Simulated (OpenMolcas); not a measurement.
# V²⁺ among point charges: CASSCF levels and susceptibility

How does a field of 5 point charges split the states of V²⁺, and what χT follows?

Method: state-averaged CASSCF, spin-orbit coupling by RASSI with atomic mean-field integrals. Code: OpenMolcas 26.06.

1 further run of the same task is left out (it didn't finish).

### 1 The system

* Species: V²⁺ (vanadium, Z = 23, 21 electrons)
* Basis: ANO-RCC-VDZP [5s4p2d1f], 34 functions
* Scalar Hamiltonian: DKH2, point nucleus
* Inactive shells: 1s 2s 2p 3s 3p
* Active space: 3 electrons in 5 orbitals (3d)
* Some configurations of this space: 3d³
* Orbitals: optimised for each spin and parity, averaged over all roots

Outer shells as boxes (Hund's rule):

3d3
```
3d [↑ ][↑ ][↑ ][  ][  ]
```

The ion sits among 5 point charges of -1.5 e arranged as a square pyramid (C4v), 1.79 Å from the ion, with the axial distance 2.023 Å. The active orbitals were held to one l.

The work runs as a chain of OpenMolcas steps in one folder; each step below is one input file. Labels, J, g values, rates, χT and fits are worked out afterwards by a script from the matrices that RASSI stores.

### 2 Basis and integrals

File a.inp:

```
&GATEWAY
Coord
1

V 0.0 0.0 0.0
Basis=ANO-RCC-VDZP
Group=NoSym
NoMove
AngMom=0.0 0.0 0.0
AMFI
XField
5 Angstrom 0
1.790000 0.000000 0.000000 -1.500000
0.000000 1.790000 0.000000 -1.500000
-1.790000 0.000000 0.000000 -1.500000
0.000000 -1.790000 0.000000 -1.500000
0.000000 0.000000 2.022700 -1.500000
&SEWARD
```

On the command line:

```
$ OMP_NUM_THREADS=1 MOLCAS_MEM=1689 MOLCAS_PROJECT=a pymolcas a.inp > a.log
```

Standard output:

```text
Basis set label: V.ANO-RCC...5S4P2D1F.

      Electronic valence basis set:
      ------------------
      Associated Effective Charge  23.000000 au
      Associated Actual Charge     23.000000 au
      Nuclear Model: Point charge

      Shell  nPrim  nBasis  Cartesian Spherical Contaminant
         s      21       5        X
         p      15       4        X
         d      10       2                 X
         f       6       1                 X
                  Relativistic Douglas-Kroll-Hess integrals:
                    - DKH order of Hamiltonian: 2
                    - DKH order of Properties : 0
                  Atomic mean-field integrals
```

### 3 Reference wave functions, quartets, 10 roots

File a.inp:

```
&RASSCF
FileOrb=start.orb
Symmetry=1
Spin=4
nActEl=3 0 0
Inactive=9
Ras2=5
CIRoot=10 10 1
SDav=10
CIMx=300
Iter=120 100
PrWF=0.3
OrbListing=Nothing
MaxOrb=0
SupSym
1
10 10 11 12 13 14 23 24 25 26 27
>>> COPY $Project.JobIph JOB001
```

start.orb holds the contracted functions of the basis, ordered by shell, or the orbitals of the step before.

Standard output, shortened:

```text
[...]
      Number of active orbitals                  5
[...]
      Spin quantum number                      1.5
[...]
      Active orbitals                            5
[...]
      Number of CSFs                            10
      Number of root(s) required                10
[...]
      Convergence after  8 iterations
[...]
      Natural orbitals and occupation numbers for root  1
      sym 1:   1.000000  -0.000000   1.000000   1.000000   0.000000
      Natural orbitals and occupation numbers for root  2
      sym 1:   0.963130   0.036870   0.036870   0.963130   1.000000
      Natural orbitals and occupation numbers for root  3
      sym 1:   1.000000   0.963130   0.963130   0.036870   0.036870
::    RASSCF root number  1 Total energy:   -951.81583650
::    RASSCF root number  2 Total energy:   -951.79233584
::    RASSCF root number  3 Total energy:   -951.79233584
[...]
::    RASSCF root number  7 Total energy:   -951.75007052
::    RASSCF root number  8 Total energy:   -951.69549077
::    RASSCF root number  9 Total energy:   -951.68320092
::    RASSCF root number 10 Total energy:   -951.68320092
```

### 4 Reference wave functions, doublets, 40 roots

File a.inp:

```
&RASSCF
FileOrb=start.orb
Symmetry=1
Spin=2
nActEl=3 0 0
Inactive=9
Ras2=5
CIRoot=40 40 1
SDav=40
CIMx=300
Iter=120 100
PrWF=0.3
OrbListing=Nothing
MaxOrb=0
SupSym
1
10 10 11 12 13 14 23 24 25 26 27
>>> COPY $Project.JobIph JOB002
```

Standard output, shortened:

```text
[...]
      Number of active orbitals                  5
[...]
      Spin quantum number                      0.5
[...]
      Active orbitals                            5
[...]
      Number of CSFs                            40
      Number of root(s) required                40
[...]
      Convergence after  8 iterations
[...]
      Natural orbitals and occupation numbers for root  1
      sym 1:   0.134024   0.055355   0.006924   1.837661   0.966036
      Natural orbitals and occupation numbers for root  2
      sym 1:   0.006924   0.055355   0.134024   0.966036   1.837661
      Natural orbitals and occupation numbers for root  3
      sym 1:   0.204155   0.018107   0.804226   0.986756   0.986756
::    RASSCF root number  1 Total energy:   -951.75896565
::    RASSCF root number  2 Total energy:   -951.75896565
::    RASSCF root number  3 Total energy:   -951.75023988
[...]
::    RASSCF root number 27 Total energy:   -951.63657201
::    RASSCF root number 28 Total energy:   -951.63622448
::    RASSCF root number 29 Total energy:   -951.63158708
::    RASSCF root number 30 Total energy:   -951.62424125
```

### 5 RASSI: spin-orbit coupling between the states

File a.inp:

```
&RASSI
NrOfJobIphs=2 10 40
1 2 3 4 5 6 7 8 9 10
1 2 3 4 5 6 7 8 9 10 11 12 13 14 15 16 17 18 19 20 21 22 23 24 25 26 27
28 29 30 31 32 33 34 35 36 37 38 39 40
IphNames
JOB001
JOB002
EJob
SpinOrbit
DIPRint=1.0
SOCoupling=1000.0
Subsets=2
Property=9
'ANGMOM' 1 'ANGMOM' 2 'ANGMOM' 3 'MLTPL  1' 1 'MLTPL  1' 2 'MLTPL  1' 3
'AMFI' 1 'AMFI' 2 'AMFI' 3
SOProperty=3
'ANGMOM' 1 'ANGMOM' 2 'ANGMOM' 3
```

Standard output:

```text
SPIN-FREE ENERGIES:
  (Shifted by EMIN (a.u.) =       -951.8158365015)

 SF State       Relative EMIN(au)   Rel lowest level(eV)    D:o, cm**(-1)      L_eff

     1             0.0000000000        0.0000000000              0.0000         3.0
     2             0.0235006636        0.6394856345           5157.7995         2.9
     3             0.0235006636        0.6394856345           5157.7995         2.9
     4             0.0260970336        0.7101364609           5727.6368         2.1
     5             0.0422906087        1.1507860890           9281.7158         3.0
    11             0.0568708558        1.5475348226          12481.7101         3.8
    12             0.0568708558        1.5475348226          12481.7101         3.8
    13             0.0655966238        1.7849750672          14396.7948         3.9
     6             0.0657659824        1.7895835501          14433.9648         3.0
     7             0.0657659824        1.7895835501          14433.9648         3.0
    14             0.0721300494        1.9627586347          15830.7160         4.5
    15             0.0726747578        1.9775809056          15950.2657         4.1
    16             0.0785979371        2.1387588256          17250.2533         3.9
    17             0.0869283899        2.3654419940          19078.5763         4.2
    18             0.0897880856        2.4432582773          19706.2070         3.2
    19             0.0907735986        2.4700754536          19922.5021         4.5
    20             0.0907735986        2.4700754536          19922.5021         4.5
    21             0.0932091291        2.5363496130          20457.0392         4.0
    22             0.0994716566        2.7067616678          21831.5052         3.5
    23             0.0994716566        2.7067616678          21831.5052         3.5
    24             0.1026974329        2.7945395128          22539.4812         3.8
    25             0.1134356262        3.0867406376          24896.2422         3.1
    26             0.1134356262        3.0867406376          24896.2422         3.1
     8             0.1203457293        3.2747741232          26412.8346         2.3
    27             0.1262149321        3.4344832667          27700.9757         2.4
    28             0.1298989100        3.5347294137          28509.5154         3.6
    10             0.1326355825        3.6091980658          29110.1456         1.2
     9             0.1326355825        3.6091980658          29110.1456         1.2
    29             0.1341012651        3.6490813210          29431.8257         3.5
    30             0.1388966734        3.7795710288          30484.2962         4.2
    31             0.1388966734        3.7795710288          30484.2962         4.2
    32             0.1507098141        4.1010229631          33076.9809         4.2
    33             0.1507098141        4.1010229631          33076.9809         4.2
    34             0.1582158761        4.3052733149          34724.3711         4.1
    35             0.1669729337        4.5435649919          36646.3231         2.9
    36             0.1792644879        4.8780352209          39344.0074         3.8
    37             0.1792644879        4.8780352209          39344.0074         3.8
    38             0.1796120228        4.8874921258          39420.2825         4.7
    39             0.1842494234        5.0136822263          40438.0743         3.3
    40             0.1915952496        5.2135723385          42050.2968         2.8
Eigenvalues of complex Hamiltonian:
   -----------------------------------
  (Shifted by EMIN (a.u.) =       -951.8158365015)

 SO State       Relative EMIN(au)   Rel lowest level(eV)    D:o, cm**(-1)     J-value

     1            -0.0000536696        0.0000000000              0.0000         2.8
     2            -0.0000536696        0.0000000000              0.0000         2.8
     3            -0.0000478081        0.0001594998              1.2865         2.6
     4            -0.0000478081        0.0001594998              1.2865         2.6
     5             0.0228766251        0.6239651079           5032.6180         2.2
     6             0.0228766251        0.6239651079           5032.6180         2.2
     7             0.0232636889        0.6344976492           5117.5687         2.5
     8             0.0232636889        0.6344976492           5117.5687         2.5
     9             0.0236247676        0.6443231022           5196.8163         2.4
    10             0.0236247676        0.6443231022           5196.8163         2.4
    11             0.0240156870        0.6549605593           5282.6132         2.1
    12             0.0240156870        0.6549605593           5282.6132         2.1
    13             0.0260959492        0.7115673780           5739.1780         2.5
    14             0.0260959492        0.7115673780           5739.1780         2.5
    15             0.0261858090        0.7140125886           5758.8999         2.9
    16             0.0261858090        0.7140125886           5758.8999         2.9
    17             0.0422179191        1.1502685273           9277.5413         2.8
    18             0.0422179191        1.1502685273           9277.5413         2.8
    19             0.0422617955        1.1514624665           9287.1711         2.6
    20             0.0422617955        1.1514624665           9287.1711         2.6
    21             0.0564949776        1.5387670809          12410.9935         3.7
    22             0.0564949776        1.5387670809          12410.9935         3.7
    23             0.0572028849        1.5580302205          12566.3612         3.7
    24             0.0572028849        1.5580302205          12566.3612         3.7
    25             0.0653170775        1.7788286481          14347.2206         3.2
    26             0.0653170775        1.7788286481          14347.2206         3.2
    27             0.0656232888        1.7871610846          14414.4263         2.7
    28             0.0656232888        1.7871610846          14414.4263         2.7
    29             0.0657145793        1.7896452233          14434.4622         3.0
    30             0.0657145793        1.7896452233          14434.4622         3.0
    31             0.0658174292        1.7924439137          14457.0351         2.9
    32             0.0658174292        1.7924439137          14457.0351         2.9
    33             0.0661814214        1.8023486443          14536.9222         3.0
    34             0.0661814214        1.8023486443          14536.9222         3.0
    35             0.0721101270        1.9636769429          15838.1227         3.7
    36             0.0721101270        1.9636769429          15838.1227         3.7
    37             0.0726614912        1.9786803260          15959.1331         3.7
    38             0.0726614912        1.9786803260          15959.1331         3.7
    39             0.0786380055        2.1413095657          17270.8264         3.5
    40             0.0786380055        2.1413095657          17270.8264         3.5
    41             0.0868824283        2.3656517399          19080.2680         3.7
Weights of the five most important spin-orbit-free states for each spin-orbit state.

 SO State  Total energy (au)           Spin-free states, spin, and weights
 -------------------------------------------------------------------------------------------------------
    1        -0.000054       1 1.5  0.9982    3 1.5  0.0008    2 1.5  0.0008    5 1.5  0.0000   24 0.5  0.0000
    2        -0.000054       1 1.5  0.9982    3 1.5  0.0008    2 1.5  0.0008    5 1.5  0.0000   24 0.5  0.0000
    3        -0.000048       1 1.5  0.9988    5 1.5  0.0004    2 1.5  0.0003    3 1.5  0.0003   12 0.5  0.0000
    4        -0.000048       1 1.5  0.9988    5 1.5  0.0004    2 1.5  0.0003    3 1.5  0.0003   11 0.5  0.0000
    5         0.022877       3 1.5  0.4993    2 1.5  0.4993    1 1.5  0.0006    6 1.5  0.0002    7 1.5  0.0002
    6         0.022877       2 1.5  0.4993    3 1.5  0.4993    1 1.5  0.0006    7 1.5  0.0002    6 1.5  0.0002
    7         0.023264       3 1.5  0.4922    2 1.5  0.4922    4 1.5  0.0144    1 1.5  0.0009   16 0.5  0.0000
    8         0.023264       3 1.5  0.4922    2 1.5  0.4922    4 1.5  0.0144    1 1.5  0.0009   16 0.5  0.0000
    9         0.023625       2 1.5  0.4835    3 1.5  0.4835    4 1.5  0.0321    1 1.5  0.0006   13 0.5  0.0001
   10         0.023625       2 1.5  0.4835    3 1.5  0.4835    4 1.5  0.0321    1 1.5  0.0006   13 0.5  0.0001
   11         0.024016       2 1.5  0.4911    3 1.5  0.4911    4 1.5  0.0170   13 0.5  0.0002    6 1.5  0.0002
   12         0.024016       3 1.5  0.4911    2 1.5  0.4911    4 1.5  0.0170   13 0.5  0.0002    7 1.5  0.0002
```

Time for these steps: 8.9 s (1 thread of Arm Neoverse V2, shared host).

States without spin-orbit coupling:

```
  state  degeneracy  E (cm-1)  free-ion L (%)
quartet           1         0         F (100)
quartet           2      5158          F (95)
quartet           1      5728          P (54)
quartet           1      9282         F (100)
doublet           2     12482          H (34)
doublet           1     14397          G (74)
quartet           2     14434          F (98)
doublet           1     15831          H (60)
doublet           1     15950          G (65)
doublet           1     17250          H (54)
doublet           1     19079          H (52)
doublet           1     19706          D (54)
doublet           2     19923          H (53)
doublet           1     20457          G (89)
doublet           2     21832          G (60)
doublet           1     22539          G (85)
doublet           2     24896          P (51)
quartet           1     26413          F (54)
doublet           1     27701          P (62)
doublet           1     28510          D (55)
quartet           2     29110          P (94)
doublet           1     29432          D (57)
doublet           2     30484          H (58)
doublet           2     33077          H (55)
```

With spin-orbit coupling:

| E (cm-1) | Degeneracy | 2S+1 | g |
| --- | --- | --- | --- |
| 0.0 | 2 | 4 | 1.95 3.84 3.84 |
| 1.3 | 2 | 4 | 0.00 0.00 5.84 |
| 5033 | 2 | 4 | 0.22 0.22 2.78 |
| 5118 | 2 | 4 | 0.37 0.37 1.02 |
| 5197 | 2 | 4 | 0.64 0.64 4.46 |
| 5283 | 2 | 4 | 1.09 1.09 8.36 |
| 5739 | 2 | 4 | 0.00 0.00 5.89 |
| 5759 | 2 | 4 | 2.01 4.40 4.40 |
| 9278 | 2 | 4 | 2.05 3.83 3.83 |
| 9287 | 2 | 4 | 0.00 0.00 6.16 |
| 12411 | 2 | 2 | 0.00 0.00 3.99 |
| 12566 | 2 | 2 | 0.00 0.39 0.39 |
| 14347 | 2 | 2 | 2.54 2.71 2.71 |
| 14414 | 2 | 4 | 0.68 0.68 5.24 |
| 14434 | 2 | 4 | 0.84 0.84 1.15 |
| 14457 | 2 | 4 | 0.56 2.95 2.95 |
| 14537 | 2 | 4 | 2.59 2.59 4.03 |
| 15838 | 2 | 2 | 1.67 1.91 1.91 |
| 15959 | 2 | 2 | 1.91 1.91 2.08 |
| 17271 | 2 | 2 | 1.74 2.08 2.08 |
| 19080 | 2 | 2 | 1.64 1.64 1.89 |
| 19714 | 2 | 2 | 2.08 2.08 2.13 |
| 19916 | 2 | 2 | 0.37 0.37 2.86 |
| 19965 | 2 | 2 | 0.00 0.00 0.59 |

The table of states holds 24 of 37 computed; the rest, higher up, is left out. Principal g values are given for doublets only; a zero marks a field direction without first-order Zeeman splitting.

Powder χT (cm³ K/mol): 1.70 at 2 K, 1.74 at 5 K, 1.75 at 10 K, 1.75 at 20 K, 1.76 at 50 K, 1.78 at 100 K, 1.79 at 150 K, 1.81 at 200 K, 1.82 at 250 K, 1.84 at 300 K.

Orbitals of the lowest block (energies include the constant potential of the surroundings):

```csv
shell,space,energy (hartree),mean occupation,⟨r²⟩ (bohr²)
1s,inactive,-201.3535,2.000,0.00589
2s,inactive,-22.6409,2.000,0.111
2p,inactive,-18.5492,6.000,0.0916
3s,inactive,-1.7008,2.000,1.04
3p,inactive,-0.5015,6.000,1.22
3d,RAS2,,3.000,2.41
```

### 6 What came out

| quantity | value |
| --- | --- |
| method | CASSCF |
| spin-free ground state | quartet, 1-fold in its orbital part |
| first state of the same spin within the active space | quartet at 5160 cm⁻¹ |
| lowest level | 2-fold, g = 1.95, 3.84, 3.84 |
| next level | 1.3 cm⁻¹ |
| χT at 300 K | 1.84 cm³ K/mol |
| effective moment at 300 K | 3.84 μB |

The spin-free ground state (quartet) comes to 100 % from free-ion F terms and keeps the highest spin of the shell. χT at 300 K is 1.84, against 1.88 cm³ K/mol for the spin alone; near agreement at one temperature doesn't show that the orbital moment is quenched. The field of point charges can differ much from that of real complexes. Point charges carry no covalency, so the field is a model and not that of real ligands.
